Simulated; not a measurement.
# Ti2Ga: one candidate of a structure search, part 2 of 2

Where does this trial cell of Ti2Ga go when cell and atoms are let free?

DFT PBE, scalar-relativistic, plane waves, PAW. Earlier steps stand in the parts before.

### 5 Full relaxation

The end of the coarse run is made exact in the group found at a tolerance of 0.06 Å and reduced to its primitive cell.

Input file input.yaml:

```yaml
crystal:
  lattice:
    - [4.0989435111, 0.0, 0.0]
    - [-2.0494717555, 3.5497892093, 0.0]
    - [0.0, 0.0, 5.0709797174]
  atoms:
    - { symbol: Ti, position: [0.6666666667, 0.3333333333, 0.5], spin: 1.15 }
    - { symbol: Ti, position: [0.3333333333, 0.6666666667, 0.5], spin: 1.02 }
    - { symbol: Ga, position: [0.3333333333, 0.6666666667, 0.0] }
basis:
  ecutwfc: 420
kpoints:
  mp_grid: { grid: [12, 12, 10] }
hamiltonian:
  xc: pbe
scf:
  occupations: { method: gaussian, width: 0.1 }
output:
  forces: true
  stress: true
  eigenvalues: true
  populations: true
  write_density: true
  write_potential: true
  elf: true
  volumetric_format: npy
magnetization:
  spin_polarized: true
relax:
  adjacent_minimum: "off"
  f_tol: 0.01
  max_steps: 80
  cell: { stress_tol: 0.05 }
```

Launch:

```bash
dft run input.yaml --threads 1 --pin off --max-ram 2560MiB --backend cpu --events-out ev --progress --plain --runs-dir out
```

The log of the run:

```text
Warning: RAYON_NUM_THREADS=1 ignored (pool sized by the plan → 1); use --threads N
Engine: dft, x86_64-unknown-linux-gnu
Pseudopotentials: kind: paw
Pseudopotential: Ti, paw, valence charge 12, recommended cutoff 420 eV (normal), Ti.paw
Pseudopotential: Ga, paw, valence charge 13, recommended cutoff 420 eV (normal), Ga.paw
Functional definition: PBE
  parameter kappa = 0.804
  parameter beta = 0.06672455060314922
  exchange = pbe_x(kappa = kappa, mu = beta*pi^2/3)
  correlation = pbe_c(beta = beta)
Crystal: 3 atoms, lattice volume = 73.785 Å³
Basis set: ecut = 420 eV, 1409 PW (Γ), exchange–correlation on 60×60×72 points (8 copies of the dense FFT grid, shifted against one another)
Bands: 24, of which v1, the nominal top of the filled ones, is band 19 counted from 1 (18 counted from 0)
Symmetry: 12 space group operations
Space group: P-6m2 (ITA 187), of the structure as read, at distance tolerance 4.2e-5 Å
Magnetic group: BNS 187.209 (UNI 1439), of the structure as read, at distance tolerance 4.2e-5 Å
k-points: 114 of 1440 (time reversal used)
Non-local potential: Ti, projectors of the file, l = 0: 3, l = 1: 2, l = 2: 3, l = 3: 1
Non-local potential: Ga, projectors of the file, l = 0: 2, l = 1: 2, l = 2: 3, l = 3: 1
PAW form: soft (Blöchl's): semilocal exchange-correlation on the pseudo side does not see the compensation charge
PAW one-centre angular grid: Ti, 590 points (default); XC on 64 Gauss nodes
PAW one-centre angular grid: Ga, 590 points (default); XC on 64 Gauss nodes
Initial density: superposition of atomic densities (chi_scale 0.1, normalization cell)
Starting moments: Σ|m| = 2.17 μB on 2 of 3 sites
Initial wavefunctions: pseudopotential atomic-orbital guess
Functional: x = pbe(κ = 0.804, μ = 0.2195149727645171), c = pbe(β = 0.06672455060314922)
SCF iter   1: F=—  HF=-8775.731683 eV  |F-HF|=—  |Δ(HF+E_count)|=         —  Δρ=2.14e-2 (↑2.14e-2 ↓1.78e-2)  dr2=3.00e0  dr2_m=2.73e-2  M=2.191 μB ∫|m|=2.250 μB  β_m=0.30  ethr=3.10e-3  ⟨swp⟩=4.6  Hψ=21316  notcnv=0
Mixer restart at iter 1: flushing history
preconditioner: auto → Kerker (q_TF=auto, 2.432 Å⁻¹)  [metal: Δε(μ)=0.000 eV  Ē_g=8.873 eV  σ=0.100 eV  W_gap=0.00  n_scr=20 (ndim 8)  ℏωp=19.8 eV  f_vac=0.000  D(μ)=4.99/eV (n_scr^D=52)]
spin=Collinear: Kerker preconditioning applied to the charge; magnetization (m = ρ↑ − ρ↓) channel mixes plain (no charge-response kernel on spin).
SCF iter   2: F=—  HF=-8777.145433 eV  |F-HF|=—  |Δ(HF+E_count)|=    1.41e0  Δρ=1.71e-2 (↑1.71e-2 ↓1.25e-2)  dr2=1.88e0  dr2_m=1.72e-2  M=2.281 μB ∫|m|=2.338 μB  β_m=0.65  ethr=3.10e-3  ⟨swp⟩=2.0  Hψ=8327  notcnv=0  defer=105
SCF iter   3: F=—  HF=-8778.165433 eV  |F-HF|=—  |Δ(HF+E_count)|=    1.02e0  Δρ=7.58e-3 (↑7.58e-3 ↓4.34e-3)  dr2=3.03e-1  dr2_m=6.38e-3  M=2.599 μB ∫|m|=2.667 μB  β_m=0.66  ethr=3.10e-3  ⟨swp⟩=2.7  Hψ=9401  notcnv=0  defer=105
SCF iter   4: F=—  HF=-8778.004620 eV  |F-HF|=—  |Δ(HF+E_count)|=   1.61e-1  Δρ=4.40e-3 (↑3.08e-3 ↓4.40e-3)  dr2=3.32e-2  dr2_m=2.68e-3  M=2.737 μB ∫|m|=2.822 μB  β_m=0.69  ethr=8.18e-4  ⟨swp⟩=2.2  Hψ=10840  notcnv=0  defer=125
SCF iter   5: F=—  HF=-8778.113803 eV  |F-HF|=—  |Δ(HF+E_count)|=         —  Δρ=3.56e-3 (↑2.19e-3 ↓3.56e-3)  dr2=1.40e-2  dr2_m=3.58e-3  M=2.797 μB ∫|m|=2.895 μB  β_m=0.69  ethr=8.98e-5  ⟨swp⟩=2.0  Hψ=9086  notcnv=0  defer=142
Mixer restart at iter 5: flushing history
SCF iter   6: F=—  HF=-8778.125865 eV  |F-HF|=—  |Δ(HF+E_count)|=   1.21e-2  Δρ=1.76e-3 (↑1.42e-3 ↓1.76e-3)  dr2=4.22e-3  dr2_m=1.04e-3  M=2.806 μB ∫|m|=2.914 μB  β_m=0.84  ethr=3.77e-5  ⟨swp⟩=2.1  Hψ=9647  notcnv=0  defer=142
SCF iter   7: F=—  HF=-8778.126921 eV  |F-HF|=—  |Δ(HF+E_count)|=   1.06e-3  Δρ=8.38e-4 (↑8.38e-4 ↓7.53e-4)  dr2=1.57e-3  dr2_m=1.58e-4  M=2.809 μB ∫|m|=2.924 μB  β_m=0.92  ethr=1.14e-5  ⟨swp⟩=3.0  Hψ=10317  notcnv=0  defer=142
SCF iter   8: F=—  HF=-8778.127437 eV  |F-HF|=—  |Δ(HF+E_count)|=   5.16e-4  Δρ=1.95e-4 (↑1.95e-4 ↓1.78e-4)  dr2=2.34e-4  dr2_m=9.74e-7  M=2.812 μB ∫|m|=2.931 μB  β_m=0.96  ethr=4.25e-6  ⟨swp⟩=2.4  Hψ=9401  notcnv=0  defer=142
SCF iter   9: F=—  HF=-8778.127498 eV  |F-HF|=—  |Δ(HF+E_count)|=   6.06e-5  Δρ=1.33e-4 (↑1.33e-4 ↓1.04e-4)  dr2=1.14e-4  dr2_m=6.14e-7  M=2.814 μB ∫|m|=2.933 μB  β_m=0.98  ethr=6.33e-7  ⟨swp⟩=2.0  Hψ=7839  notcnv=0  defer=142
SCF iter  10: F=—  HF=-8778.127507 eV  |F-HF|=—  |Δ(HF+E_count)|=   9.32e-6  Δρ=1.29e-4 (↑1.29e-4 ↓8.89e-5)  dr2=3.50e-5  dr2_m=7.97e-7  M=2.813 μB ∫|m|=2.933 μB  β_m=0.80  ethr=3.07e-7  ⟨swp⟩=2.0  Hψ=7889  notcnv=0  defer=142
SCF iter  11: F=—  HF=-8778.127524 eV  |F-HF|=—  |Δ(HF+E_count)|=   1.68e-5  Δρ=6.48e-5 (↑6.48e-5 ↓2.32e-5)  dr2=6.08e-6  dr2_m=4.66e-7  M=2.813 μB ∫|m|=2.933 μB  β_m=0.85  ethr=9.47e-8  ⟨swp⟩=2.0  Hψ=7873  notcnv=0  defer=142
SCF iter  12: F=—  HF=-8778.127527 eV  |F-HF|=—  |Δ(HF+E_count)|=   2.81e-6  Δρ=1.94e-5 (↑1.94e-5 ↓1.45e-5)  dr2=6.66e-7  dr2_m=8.00e-8  M=2.813 μB ∫|m|=2.933 μB  β_m=0.92  ethr=1.64e-8  ⟨swp⟩=2.1  Hψ=8941  notcnv=0  defer=142
SCF iter  13: F=—  HF=-8778.127527 eV  |F-HF|=—  |Δ(HF+E_count)|=   1.05e-7  Δρ=6.74e-6 (↑6.74e-6 ↓4.52e-6)  dr2=1.35e-7  dr2_m=5.01e-9  M=2.813 μB ∫|m|=2.933 μB  β_m=0.96  ethr=1.80e-9  ⟨swp⟩=2.0  Hψ=7879  notcnv=0  defer=142
SCF iter  14: F=—  HF=-8778.127527 eV  |F-HF|=—  |Δ(HF+E_count)|=   4.35e-8  Δρ=1.86e-6 (↑1.86e-6 ↓1.77e-6)  dr2=1.75e-8  dr2_m=2.70e-10  M=2.813 μB ∫|m|=2.933 μB  β_m=0.98  ethr=3.66e-10  ⟨swp⟩=2.0  Hψ=6476  notcnv=0  defer=142
SCF iter  15: F=-8778.127527 eV  HF=-8778.127527 eV  |F-HF|=1.68e-8  |Δ(HF+E_count)|=   5.11e-9  Δρ=3.00e-6 (↑3.00e-6 ↓1.01e-6)  dr2=1.94e-8  dr2_m=8.31e-10  M=2.813 μB ∫|m|=2.933 μB  ethr=4.73e-11  ⟨swp⟩=7.0  Hψ=28945  notcnv=0
the search or the solves at the SCF's close seem to have found levels that the self-consistency loop had missed (the run counts 2). By its estimate they hold under 1e-12 electrons; where the run keeps them, the occupations were computed again with them
SCF 1 converged in 15 iterations: F = -8778.127527 eV  dr2 = 1.94e-8
relax step   1: F+E_penalty+E_count = -8778.12752667 eV  Δ(F+E_penalty+E_count) = +0.000e0 eV  max|allowed force component| = 3.870e-16 eV/Å  Δτ_max = 0.0000 Å  P = +1.925 GPa  Ω = 73.785 Å³  (15 SCF iters, dr2 threshold 1.00e-7 eV, accepted)
[... 20 lines left out ...]
relax step   2: F+E_penalty+E_count = -8778.14514234 eV  Δ(F+E_penalty+E_count) = -1.762e-2 eV  max|allowed force component| = 3.493e-16 eV/Å  Δτ_max = 0.0000 Å  P = +0.876 GPa  Ω = 75.807 Å³  energy of the carried Pulay correction = -2.742e-4 eV  (10 SCF iters, dr2 threshold 3.00e-7 eV, accepted)
[... 17 lines left out ...]
relax step   3: F+E_penalty+E_count = -8778.15353890 eV  Δ(F+E_penalty+E_count) = -8.397e-3 eV  max|allowed force component| = 1.264e-16 eV/Å  Δτ_max = 0.0000 Å  P = +0.070 GPa  Ω = 77.926 Å³  energy of the carried Pulay correction = -5.648e-4 eV  (10 SCF iters, dr2 threshold 3.00e-7 eV, accepted)
[... 13 lines left out ...]
relax step   4: F+E_penalty+E_count = -8778.15361016 eV  Δ(F+E_penalty+E_count) = -7.126e-5 eV  max|allowed force component| = 1.916e-16 eV/Å  Δτ_max = 0.0000 Å  P = +0.003 GPa  Ω = 78.137 Å³  energy of the carried Pulay correction = -5.939e-4 eV  (8 SCF iters, dr2 threshold 3.84e-8 eV, accepted)
[... 15 lines left out ...]
relax step   5: F+E_penalty+E_count = -8778.15414265 eV  Δ(F+E_penalty+E_count) = -5.325e-4 eV  max|allowed force component| = 1.642e-16 eV/Å  Δτ_max = 0.0000 Å  P = +0.002 GPa  Ω = 78.137 Å³  stress off target by 1.10e-2 GPa  SCF on the basis re-selected at this cell (its energy is not comparable with the rows above)  (11 SCF iters)
basis re-selected at this cell: Δ(F+E_penalty+E_count) = -5.325e-4 eV, ΔP = -0.002 GPa vs the last step (what re-selecting the basis moved, of the pressure what is left beyond the Pulay correction that the steps carried, after the strain that the cell walked since its last selection, with what the two solves' SCF thresholds leave and, on support functions, any second-order correction that the steps lacked; it is no measure of the basis error at this ecutwfc). This SCF's stress stands 1.10e-2 GPa from its target on what of the cell is left free (relax.cell.stress_tol is 5.00e-2 GPa) and its largest allowed force component is 1.64e-16 eV/Å (relax.f_tol is 1.00e-2 eV/Å): within both
SCF converged after 11 iterations
Magnetization: 2.8701 μB (19.9350 up, 17.0650 down)
Absolute magnetization: 2.9911 μB (∫|ρ↑−ρ↓|, with the PAW one-centre terms)
Spin contamination: 0.0502 ħ² per cell (⟨S²⟩ above its minimum at these occupations)
Per-site moments (μB) at R_I (Å): [(1.1039182900926143, 1.0002923310760994), (0.9632750428981747, 1.0002923310760994), (0.005393506060598669, 1.0548600304863378)]
Free energy (F): -8778.154143 eV
Harris-Foulkes:  -8778.154143 eV  (|F-HF|=1.46e-11)
Internal energy: -8778.138744 eV  (E = F + TS)
E sigma→0 (E₀):  -8778.146443 eV
Entropy (-TS):   -0.015399 eV (-5.133 meV/atom)
Fermi energy:    6.770048 eV
--- Per-component energies (eV) ---
  E_band       = -525.877971
  E_kinetic    = 662.964534
  E_local      = -4646.894899  (includes V_loc(G=0)·N_el)
  E_nonlocal   = 445.620328
  E_hartree    = 2032.122823
  E_xc         = -261.589764
  E_vxc        = -298.311576  (∫ρ·V_xc dr)
  E_paw        = -4084.620862  (= ΣΔE_a)
  E_vpaw       = -753.502109  (= ΣTr[D̂ρ^β])
  E_aug_tail   = 0.000145  (compensation charges beyond the density's cutoff)
  E_ewald      = -2925.741049
  E_smearing   = -0.015399  (= −TS)
  E_closure    = 0.000000  (closes the sum)
  Σ components = -8778.154143   (vs F -8778.154143, Δ=0.00e0)
--- Forces (eV/Å), atoms counted from 1 ---
  atom   1  Ti     0.00000000    -0.00000000     0.00000000
  atom   2  Ti     0.00000000     0.00000000    -0.00000000
  atom   3  Ga     0.00000000     0.00000000     0.00000000
  max |Σ_I F_I| component: 6.25e-17 eV/Å
--- Stress (GPa, compression-positive) ---
        0.007861      -0.000000      -0.000000
       -0.000000       0.007861       0.000000
       -0.000000       0.000000      -0.011046
  P = ⅓ Tr σ = 0.0016 GPa (0.016 kbar)
--- Band table (eV; the first three rows and the last of 228) ---
  k-point 0 ↑: bands = ["-50.2623", "-49.6317", "-26.9196", "-26.9196", "-26.5548", "-25.9266", "-25.7743", "-25.7743", "-7.4434", "-7.4193", "-7.4193", "-7.3909", "-7.3909", "0.1845", "4.4204", "6.4430", "6.6258", "6.6258", "6.9288", "6.9288", "7.2671", "7.2671", "8.4071", "9.1251"]
  k-point 1 ↑: bands = ["-50.2623", "-49.6317", "-26.9196", "-26.9196", "-26.5549", "-25.9270", "-25.7743", "-25.7743", "-7.4397", "-7.4193", "-7.4193", "-7.3905", "-7.3905", "0.2433", "4.3220", "6.2692", "6.5856", "6.5856", "6.9442", "6.9442", "7.2721", "7.2721", "8.4421", "9.0974"]
  k-point 2 ↑: bands = ["-50.2623", "-49.6317", "-26.9196", "-26.9196", "-26.5551", "-25.9281", "-25.7743", "-25.7743", "-7.4301", "-7.4193", "-7.4193", "-7.3892", "-7.3892", "0.4146", "4.0138", "5.9571", "6.4949", "6.4949", "6.9735", "6.9735", "7.2836", "7.2836", "8.5269", "9.0335"]
  k-point 113 ↓: bands = ["-49.0582", "-48.7626", "-25.9179", "-25.5214", "-25.3326", "-25.1675", "-25.0511", "-24.5659", "-7.4213", "-7.4205", "-7.3909", "-7.3862", "-7.3856", "2.4451", "5.4295", "5.6695", "5.8217", "6.0530", "7.5476", "7.8526", "8.5550", "8.9035", "9.3236", "9.8346"]
--- Relaxed structure (4 steps of the walk, 4 accepted, 1 SCFs on fresh bases) ---
  F+E_penalty+E_count = -8778.15414265 eV   max|allowed force component| = 1.642e-16 eV/Å   (the final SCF, on the basis selected at the relaxed cell)
  cell:  # Å, volume = 78.1374 Å³
    - [4.200138520837122, -2.958020229489844e-11, -3.9054857964076994e-33]
    - [-2.1000692603929436, 3.6374266584733337, 1.993492897141573e-33]
    - [-4.831644838850876e-33, 5.821258841989009e-35, 5.114472875085274]
  atoms:
    - { symbol: Ti, position: [0.6666666666666665, 0.3333333333333333, 0.5] }
    - { symbol: Ti, position: [0.33333333333333337, 0.6666666666666667, 0.5] }
    - { symbol: Ga, position: [0.33333333333333337, 0.6666666666666667, -4.276423536147513e-50] }
--- Löwdin populations: 3 sites ---
  site symbol       q [e]    m [muB]
     0     Ti     11.5696     1.5522
     1     Ti     11.6765     1.3430
     2     Ga     13.6326    -0.0336
  spilling = 0.003278 (of n_electrons = 37.000000)
```

Wall time 6.8 min (1 thread of Intel Xeon Platinum 8259CL at 2.50GHz (Skylake/Cascade Lake), shared host); peak memory 0.68 GiB.

Relaxation path:

| step | E - E(step 1) (eV/cell) | largest force component (eV/Å) | pressure (GPa) | volume (Å³) |
| --- | --- | --- | --- | --- |
| 1 | 0.0000 | 0.0000 | 1.93 | 73.78 |
| 2 | -0.0176 | 0.0000 | 0.88 | 75.81 |
| 3 | -0.0260 | 0.0000 | 0.07 | 77.93 |
| 4 | -0.0261 | 0.0000 | 0.00 | 78.14 |
| 5 | -0.0266 | 0.0000 | 0.00 | 78.14 |

Step 1 is the start. Step 5 repeats the geometry before it on a plane-wave basis chosen anew for that cell, so its energy need not be comparable with the rows above.

|  | before | after | change |
| --- | --- | --- | --- |
| a (Å) | 4.099 | 4.200 | +2.5 % |
| b (Å) | 4.099 | 4.200 | +2.5 % |
| c (Å) | 5.071 | 5.114 | +0.9 % |
| volume (Å³/atom) | 24.59 | 26.05 | +5.9 % |
| shortest distance (Å) | 2.367 | 2.425 | +2.5 % |
| space group (0.01 Å) | P-6m2 | P-6m2 | same |

The run keeps the 12 symmetry operations of the start, so it could not have lowered the symmetry.

Site by site:

| atom | moment in the atom's sphere (μB) | Löwdin electrons |
| --- | --- | --- |
| Ti1 | 1.10 | 11.57 |
| Ti2 | 0.96 | 11.68 |
| Ga3 | 0.01 | 13.63 |

Density in a lattice plane of the grid's cell (edges 4.20 and 5.11 Å, at 0.667 of the third edge), which holds Ti and Ga.

Ten even steps from '0' (0.03 e/Å³) to '9' (41.99 e/Å³):
```
00000145200000000000
00000001000000000000
00000000000000000000
00000000000000000000
00000000000000000000
00000000000000000000
00000000000000000000
00000011000000000000
00000112110000000000
00001122210000000000
00000112110000000000
00000011000000000000
00000000000000000000
00000000000000000000
00000000000000000000
00000000000000000000
00000000000000000000
00000001000000000000
00000145200000000000
00000389510000000000
```
Columns run along the first of these edges and rows up along the second, over one cell in 20 and 20 even steps from the bottom left corner. Atoms in the plane (fractional): Ti at (0.33, 0.50), Ga at (0.33, 1.00).

ELF in the same plane.

Values, 12 rows by 10 columns:
```
0.34 0.31 0.24 0.09 0.12 0.29 0.34 0.28 0.13 0.16
0.42 0.51 0.42 0.38 0.39 0.44 0.51 0.35 0.19 0.22
0.44 0.48 0.43 0.37 0.38 0.45 0.48 0.38 0.23 0.26
0.35 0.21 0.17 0.32 0.28 0.15 0.27 0.31 0.20 0.23
0.27 0.18 0.52 0.56 0.60 0.39 0.18 0.25 0.17 0.19
0.25 0.25 0.60 0.09 0.27 0.57 0.19 0.23 0.17 0.18
0.27 0.18 0.52 0.56 0.60 0.39 0.18 0.25 0.17 0.19
0.35 0.21 0.17 0.32 0.28 0.15 0.27 0.31 0.20 0.23
0.44 0.48 0.43 0.37 0.38 0.45 0.48 0.38 0.23 0.26
0.42 0.51 0.42 0.38 0.39 0.44 0.51 0.35 0.19 0.22
0.34 0.31 0.24 0.09 0.12 0.29 0.34 0.28 0.13 0.16
0.29 0.26 0.15 0.22 0.06 0.22 0.27 0.24 0.10 0.13
```
Columns run along the first of these edges and rows up along the second, over one cell in 10 and 12 even steps from the bottom left corner. Atoms in the plane (fractional): Ti at (0.33, 0.50), Ga at (0.33, 1.00).

Both are smooth fields of the valence electrons: close to the nuclei they are not physical.

Spin density (up less down) in a lattice plane of the grid's cell (edges 4.20 and 5.11 Å, at 0.667 of the third edge), which holds Ti and Ga.

Ten even steps from '0' (-0.01 e/Å³) to '9' (0.83 e/Å³):
```
00000000000000000000
00000000000000000000
00000000000000000000
00000000000000000000
00000000000000000000
00000000000000000000
00000111100000000000
00011244311000000000
01113578632110000000
01124699753111000000
01113578632110000000
00011244311000000000
00000111100000000000
00000000000000000000
00000000000000000000
00000000000000000000
00000000000000000000
00000000000000000000
00000000000000000000
00000000000000000000
```
Columns run along the first of these edges and rows up along the second, over one cell in 20 and 20 even steps from the bottom left corner. Atoms in the plane (fractional): Ti at (0.33, 0.50), Ga at (0.33, 1.00).

The highest ELF values outside the cores: 0.60 beside Ga, off the lines to its neighbours, 1.4 Å from Ga.

### 6 A further run, with the input changed

Input file input.yaml:

```yaml
crystal:
  lattice:
    - [2.94009696, 0.0, 0.0]
    - [-1.47004848, 2.54619866, 0.0]
    - [0.0, 0.0, 3.58013101]
  atoms:
    - { symbol: Ti, position: [0.6666666667, 0.3333333333, 0.5], spin: 1.15 }
    - { symbol: Ti, position: [0.3333333333, 0.6666666667, 0.5], spin: 1.02 }
    - { symbol: Ga, position: [0.3333333333, 0.6666666667, 0.0] }
basis:
  ecutwfc: 420
kpoints:
  mp_grid: { grid: [12, 12, 10] }
hamiltonian:
  xc: pbe
scf:
  occupations: { method: gaussian, width: 0.1 }
  max_iter: 80
output:
  forces: true
  eigenvalues: true
  stress: true
magnetization:
  spin_polarized: true
```

Launch:

```bash
dft run input.yaml --threads 1 --pin off --max-ram 2560MiB --backend cpu --events-out ev --progress --plain --runs-dir out
```

The log of the run (excerpt; [...] marks lines left out):

```text
Warning: RAYON_NUM_THREADS=1 ignored (pool sized by the plan → 1); use --threads N
[...]
Pseudopotentials: kind: paw
Pseudopotential: Ti, paw, valence charge 12, recommended cutoff 420 eV (normal), Ti.paw
Pseudopotential: Ga, paw, valence charge 13, recommended cutoff 420 eV (normal), Ga.paw
Functional definition: PBE
[...]
Crystal: 3 atoms, lattice volume = 26.801 Å³
Basis set: ecut = 420 eV, 527 PW (Γ), exchange–correlation on 40×40×48 points (8 copies of the dense FFT grid, shifted against one another)
Bands: 24, of which v1, the nominal top of the filled ones, is band 19 counted from 1 (18 counted from 0)
Symmetry: 12 space group operations
Space group: P-6m2 (ITA 187), of the structure as read, at distance tolerance 3.0e-5 Å
Magnetic group: BNS 187.209 (UNI 1439), of the structure as read, at distance tolerance 3.0e-5 Å
k-points: 114 of 1440 (time reversal used)
[...]
Starting moments: Σ|m| = 2.17 μB on 2 of 3 sites
[...]
WARN: the starting moments were not kept: the SCF closed with an absolute magnetisation of 8.4e-7 μB, where they sum to 2.17 μB in size (2 sites). That is at most 0.1 of that sum. Measured as dr2_m measures the in/out step, that magnetisation stands 1.1e-13 eV from none, at or under the [...]
SCF converged after 13 iterations
Magnetization: 0.0000 μB (18.5000 up, 18.5000 down)
Absolute magnetization: 0.0000 μB (∫|ρ↑−ρ↓|, with the PAW one-centre terms)
Spin contamination: 0.0000 ħ² per cell (⟨S²⟩ above its minimum at these occupations)
Per-site moments (μB) at R_I (Å): [(1.3372724934558875e-7, 0.7002046310805425), (3.2924222860424084e-8, 0.7002046310805425), (-1.0328502731594612e-8, 0.7384020208125001)]
Free energy (F): -8758.878108 eV
[...]
E sigma→0 (E₀):  -8758.874129 eV
Entropy (-TS):   -0.007958 eV (-2.653 meV/atom)
Fermi energy:    25.572914 eV
[...]
--- Forces (eV/Å), atoms counted from 1 ---
  atom   1  Ti    -0.00000000    -0.00000000     0.00000000
  atom   2  Ti     0.00000000     0.00000000     0.00000000
  atom   3  Ga    -0.00000000     0.00000000     0.00000000
[...]
--- Stress (GPa, compression-positive) ---
      275.654226       0.000000       0.000000
        0.000000     275.654226       0.000000
        0.000000       0.000000     440.564256
  P = ⅓ Tr σ = 330.6242 GPa (3306.242 kbar)
--- Band table (eV; the first three rows and the last of 228) ---
[... band rows left out ...]
[...]
```

It took 39 s on 1 thread of Intel Xeon Platinum 8259CL at 2.50GHz (Skylake/Cascade Lake), shared host; peak memory 0.49 GiB.

### 7 Can this result be trusted?

This run ends as converged, with warnings (seeded moment not kept). It gives a pressure of 331 GPa, far from the sound run.

All distances are much too short, so cores begin to overlap. The shortest distance in the input is 1.70 Å, between atoms 1 (Ti) and 2 (Ti).

What to do: restore the intended size.

| run | ending | energy change | pressure (GPa) | gap (eV) | abs. moment (μB) | force (eV/Å) | cycles | time |
| --- | --- | --- | --- | --- | --- | --- | --- | --- |
| step 5 | converged | 0 | 0.0 | 0.00 | 2.99 | 0.00 | - | 6.8 min |
| altered | converged | +6.43 eV/atom | 330.6 | 0.00 | 0.00 | 0.00 | 13 | 39 s |

Changing the structure moves the energy by +6.43 eV/atom, and the pressure goes from 0.0 to 330.6 GPa and the absolute moment goes from 2.99 to 0.00 μB.

### 8 What came out

What follows sums up all 2 parts. Changes of volume or cell count from the first structure of part 1.

```
                              quantity                                                                       value
symmetry at the end (tolerance 0.05 Å)                                                 space group P-6m2 (No. 187)
                     conventional cell  a = 4.200 Å, b = 4.200 Å, c = 5.114 Å, α = 90.00°, β = 90.00°, γ = 120.00°
                                volume                                                               26.05 Å³/atom
              energy over the elements                                                               +1.40 eV/atom
                       gap on the mesh                                                                none (metal)
                          total moment                                                                2.87 μB/cell
```

The space group P-6m2 (No. 187) is kept, and the volume per atom grows by 51.6 % from the first guess. With a positive formation energy it can't be a ground state. No finished test with a distortion of lower symmetry is shown, so the end may be a saddle point. Other magnetic orders were not searched.
